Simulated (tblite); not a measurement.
# C5H9O2P: the cost of one run

Programs: tblite 0.8.0 and PySCF 2.14.0, with density-fitted response routines of our own. Each step states its level of theory. These are calculated values for one molecule in the gas phase, unless marked as measured. Atoms count from 0, in the outputs and in this text.

## (1) Starting geometry

17 atoms, charge 0, multiplicity 1; geometry from: force field or distance geometry start.

Bonds of the start (Å): C0–C1 1.36, C1–C2 1.46, C2–C3 1.52, C3–P4 1.83, P4–O5 1.53, P4–C6 1.78, C6–O7 1.41, P4–C2 1.78, C0–H8 1.09, C0–H9 1.08, C1–H10 1.09, C2–H11 1.11, C3–H12 1.09, C3–H13 1.11, C6–H14 1.09, C6–H15 1.12, O7–H16 1.00.

## (2) Optimising the geometry with GFN2-xTB

Job settings and geometry (Å):

```
{"job": {"kind": "relax", "xc": "GFN2-xTB", "basis": "xTB"}, "charge": 0, "multiplicity": 1}
C      2.012700    -1.019900     0.806800
C      1.884700     0.287100     0.460800
C      0.864100     0.604100    -0.537400
C     -0.247400     1.561800    -0.158900
P     -0.748900    -0.158300    -0.550000
O     -1.423400    -0.409500    -1.901400
C     -1.461800    -0.995700     0.845300
O     -2.238200    -0.042700     1.541600
H      1.322900    -1.686900     0.295300
H      2.728000    -1.350000     1.542200
H      2.527100     1.032200     0.925200
H      1.296400     0.808100    -1.542000
H     -0.648500     2.291600    -0.860100
H     -0.228600     1.819500     0.925700
H     -0.748800    -1.486500     1.508000
H     -2.216900    -1.756400     0.505100
H     -2.680500     0.513600     0.833100
```

Launch:

```bash
$ OMP_NUM_THREADS=1 python probes_run.py task.json out
```

This one command runs all jobs of the session in turn.

Q: Estimate the wall time and peak memory of this first job on 1 thread of Intel Xeon Platinum 8259CL at 2.50GHz, shared host.

About 1.3 s, with a peak of 0.18 GiB.
